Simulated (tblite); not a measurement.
**GFN1-xTB (GBSA chcl3) run of C2H5GaOSe (SMILES OC(=[Se])[CH2][GaH2])**

What is the energy change on altering one bond length of C2H5GaOSe at GFN1-xTB (GBSA chcl3)? Input form: a Python script.

The calculation is run with tblite 0.8.0.

5 further runs of the same task are left out: 1 that didn't finish, 4 set aside as unsound or not needed.

### Step 1. The system as given

C2H5GaOSe has 10 atoms, charge 0, and is taken as a singlet. SMILES: `OC(=[Se])[CH2][GaH2]`. The shape comes from GFN2-xTB, which is rough for such elements, and wasn't checked as a minimum. This is one conformer, not always the lowest.

Bond lengths: O1–C2 1.388 Å, C2–Se3 1.770 Å, C2–C4 1.444 Å, O1–Ga5 2.251 Å, C4–Ga5 2.085 Å, O1–H6 0.974 Å, C4–H7 1.098 Å, C4–H8 1.087 Å, Ga5–H9 1.558 Å, Ga5–H10 1.559 Å. Some angles: O1–C2–Se3 119.8°, O1–C2–C4 110.1°, Se3–C2–C4 129.7°, C2–O1–Ga5 82.2°, C2–C4–Ga5 87.2°, O1–Ga5–C4 64.6°, C2–O1–H6 110.7°, Ga5–O1–H6 145.0°, C2–C4–H7 111.6°, C2–C4–H8 113.3°.

### Step 2. The charge distribution at GFN1-xTB (GBSA chcl3)

run.py

```python
import json
import numpy as np
from tblite.interface import Calculator

symbols = ["O", "C", "Se", "C", "Ga", "H", "H", "H", "H", "H"]
numbers = np.array([8, 6, 34, 6, 31, 1, 1, 1, 1, 1])
positions = np.array([
    [-1.104160, 0.085430, 0.705680],
    [-0.059720, -0.820600, 0.586590],
    [0.480050, -1.731660, 2.004300],
    [0.522330, -0.734750, -0.732290],
    [0.226210, 1.326350, -0.619220],
    [-1.517480, 0.019840, 1.584970],
    [-0.200050, -1.010650, -1.512210],
    [1.435320, -1.315770, -0.837620],
    [0.952080, 2.179490, 0.463670],
    [-0.734580, 2.002330, -1.643870],
]) / 0.529177210903  # angstrom to bohr

xtb = Calculator("GFN1-xTB", numbers, positions, charge=0, uhf=0)
xtb.set("verbosity", 0)
xtb.add("gbsa-solvation", "chcl3")
xtb.add("bond-orders")
xtb.add("molecular-multipoles")
res = xtb.singlepoint()

thr = 0.3
print(f"total energy: {res.get('energy') * 27.211386:.8f} eV")
eps = np.atleast_2d(res.get("orbital-energies")) * 27.211386
occ = np.atleast_2d(res.get("orbital-occupations"))
filled = occ.sum(axis=0) if eps.shape[0] == 1 else occ[0]
homo = np.nonzero(filled > 0.5)[0].max()
print(f"HOMO {eps[0, homo]:.4f} eV")
if homo + 1 < eps.shape[1]:
    print(f"LUMO {eps[0, homo + 1]:.4f} eV, gap {eps[0, homo + 1] - eps[0, homo]:.4f} eV")
mu = res.get("dipole") * 2.541746
print(f"Dipole moment: {np.linalg.norm(mu):.4f} D, components " + " ".join(f"{c:.4f}" for c in mu))
q = res.get("charges")
print("atom     charge    atomic energy/Eh")
for i, (s, e) in enumerate(zip(symbols, res.get("energies"))):
    print(f"{s:<2}{i + 1:<3} {q[i]:9.4f} {e:14.6f}")
bo = res.get("bond-orders")
bo = bo[..., 0] if bo.ndim == 3 else bo
print("Bond orders above {}:".format(thr))
for i in range(len(symbols)):
    for k in range(i):
        if bo[i, k] > thr:
            print(f"  {symbols[k]}{k + 1}-{symbols[i]}{i + 1}  {bo[i, k]:.3f}")
print("traceless quadrupole (xx xy yy xz yz zz, e bohr^2):", np.round(res.get("quadrupole"), 4))
out = {k: np.asarray(res.get(k)).tolist() for k in ("energy", "gradient", "charges", "dipole", "orbital-energies", "orbital-occupations", "bond-orders", "energies", "quadrupole")}
out.update(symbols=symbols, positions=(positions * 0.529177210903).tolist())
json.dump(out, open("results.json", "w"))
```

Command:

```bash
$ python run.py
```

Log:

```text
total energy: -442.63759890 eV
HOMO -9.8088 eV
LUMO -7.4688 eV, gap 2.3400 eV
Dipole moment: 1.3867 D, components -1.3168 -0.2651 0.3448
atom     charge    atomic energy/Eh
O 1     -0.4782      -4.799799
C 2      0.2539      -2.046588
Se3     -0.1414      -3.385630
C 4     -0.2096      -2.170926
Ga5      0.3465      -1.343094
H 6      0.3693      -0.421663
H 7      0.0591      -0.502724
H 8      0.0396      -0.513831
H 9     -0.1224      -0.542410
H 10    -0.1167      -0.539968
Bond orders above 0.3:
  O1-C2  0.971
  C2-Se3  1.621
  C2-C4  1.148
  O1-Ga5  0.316
  C4-Ga5  0.721
  O1-H6  0.824
  C4-H7  0.915
  C4-H8  0.964
  Ga5-H9  0.874
  Ga5-H10  0.871
traceless quadrupole (xx xy yy xz yz zz, e bohr^2): [  2.7909   3.6371  -5.0228 -11.4946   6.0508   2.2319]
```

It took 0.16 s on 1 thread of Arm Neoverse V1, shared host.

Atomic charges (e):

| atom | Mulliken |
| --- | --- |
| O1 | -0.478 |
| C2 | +0.254 |
| Se3 | -0.141 |
| C4 | -0.210 |
| Ga5 | +0.346 |
| H6 | +0.369 |
| H7 | +0.059 |
| H8 | +0.040 |
| H9 | -0.122 |
| H10 | -0.117 |

### Step 3. The distorted shape

calc.py

```python
import json
import numpy as np
from tblite.interface import Calculator

symbols = ["O", "C", "Se", "C", "Ga", "H", "H", "H", "H", "H"]
numbers = np.array([8, 6, 34, 6, 31, 1, 1, 1, 1, 1])
positions = np.array([
    [-1.104160, 0.085430, 0.705680],
    [-0.059720, -0.820600, 0.586590],
    [0.480050, -1.731660, 2.004300],
    [0.522330, -0.734750, -0.732290],
    [0.226210, 1.326350, -0.619220],
    [-1.517480, 0.019840, 1.584970],
    [-0.200050, -1.010650, -1.512210],
    [1.435320, -1.315770, -0.837620],
    [0.952080, 2.179490, 0.463670],
    [-0.830831, 2.070049, -1.746518],
]) / 0.529177210903

xtb = Calculator("GFN1-xTB", numbers, positions, charge=0, uhf=0)
xtb.set("verbosity", 0)
xtb.add("gbsa-solvation", "chcl3")
xtb.add("bond-orders")
xtb.add("molecular-multipoles")
sp = xtb.singlepoint()

thr = 0.1
print(f"total energy: {sp.get('energy') * 2625.4996:.8f} kJ/mol")
eps = np.atleast_2d(sp.get("orbital-energies")) * 27.211386
occ = np.atleast_2d(sp.get("orbital-occupations"))
filled = occ.sum(axis=0) if eps.shape[0] == 1 else occ[0]
homo = np.nonzero(filled > 0.5)[0].max()
print(f"HOMO {eps[0, homo]:.4f} eV")
if homo + 1 < eps.shape[1]:
    print(f"LUMO {eps[0, homo + 1]:.4f} eV, gap {eps[0, homo + 1] - eps[0, homo]:.4f} eV")
mu = sp.get("dipole") * 2.541746
print(f"|mu|: {np.linalg.norm(mu):.4f} D, components " + " ".join(f"{c:.4f}" for c in mu))
q = sp.get("charges")
print("atom     charge    atomic energy/Eh")
for i, (s, e) in enumerate(zip(symbols, sp.get("energies"))):
    print(f"{s:<2}{i + 1:<3} {q[i]:9.4f} {e:14.6f}")
bo = sp.get("bond-orders")
bo = bo[..., 0] if bo.ndim == 3 else bo
print("Bond orders above {}:".format(thr))
for i in range(len(symbols)):
    for k in range(i):
        if bo[i, k] > thr:
            print(f"  {symbols[k]}{k + 1}-{symbols[i]}{i + 1}  {bo[i, k]:.3f}")
print("traceless quadrupole (xx xy yy xz yz zz, e bohr^2):", np.round(sp.get("quadrupole"), 4))
out = {k: np.asarray(sp.get(k)).tolist() for k in ("energy", "gradient", "charges", "dipole", "orbital-energies", "orbital-occupations", "bond-orders", "energies", "quadrupole")}
out.update(symbols=symbols, positions=(positions * 0.529177210903).tolist())
json.dump(out, open("results.json", "w"))
```

Command:

```bash
$ python calc.py
```

Log:

```text
total energy: -42695.87887449 kJ/mol
HOMO -9.8540 eV
LUMO -7.5421 eV, gap 2.3119 eV
|mu|: 1.4164 D, components -0.9460 -0.6293 0.8458
atom     charge    atomic energy/Eh
O 1     -0.4773      -4.799558
C 2      0.2539      -2.046648
Se3     -0.1358      -3.383995
C 4     -0.2006      -2.168426
Ga5      0.3376      -1.344428
H 6      0.3702      -0.421272
H 7      0.0600      -0.502412
H 8      0.0416      -0.513106
H 9     -0.1081      -0.536738
H 10    -0.1416      -0.545417
Bond orders above 0.1:
  O1-C2  0.973
  C2-Se3  1.623
  C2-C4  1.148
  O1-Ga5  0.315
  Se3-Ga5  0.115
  C4-Ga5  0.721
  O1-H6  0.824
  C4-H7  0.916
  C4-H8  0.963
  Ga5-H9  0.865
  Ga5-H10  0.854
traceless quadrupole (xx xy yy xz yz zz, e bohr^2): [  3.1793   4.8779  -5.1533 -12.0522   8.0635   1.9741]
```

It took 0.16 s on 1 thread of Arm Neoverse V1, shared host.

Atomic charges (e):

```csv
atom,Mulliken
O1,-0.477
C2,+0.254
Se3,-0.136
C4,-0.201
Ga5,+0.338
H6,+0.370
H7,+0.060
H8,+0.042
H9,-0.108
H10,-0.142
```

### Step 4. Summary of results

At GFN1-xTB (GBSA chcl3):

| quantity | value |
| --- | --- |
| first shape: total energy | -16.26663 Eh |
| first shape: dipole moment | 1.39 D |
| first shape: HOMO energy | -9.81 eV |
| first shape: LUMO energy | -7.47 eV |
| first shape: HOMO–LUMO gap | 2.34 eV |
| first shape: largest force on an atom | 1.042 eV/Å |
| distorted shape: total energy | -16.26200 Eh |
| distorted shape: dipole moment | 1.42 D |
| distorted shape: HOMO energy | -9.85 eV |
| distorted shape: LUMO energy | -7.54 eV |
| distorted shape: HOMO–LUMO gap | 2.31 eV |
| distorted shape: largest force on an atom | 1.378 eV/Å |
| energy change with the Ga5–H10 bond stretched from 1.559 to 1.715 Å | 0.126 eV |

**Reading.** With the Ga5–H10 bond stretched from 1.559 to 1.715 Å the energy rises by 0.13 eV (2.9 kcal/mol). The first shape isn't relaxed at this level, so the change isn't measured from a minimum. The largest force (first shape) is 1.04 eV/Å: the shape isn't a stationary point for this species at this level. Mulliken charges (distorted shape) run from -0.48 on O1 to +0.37 on H6.
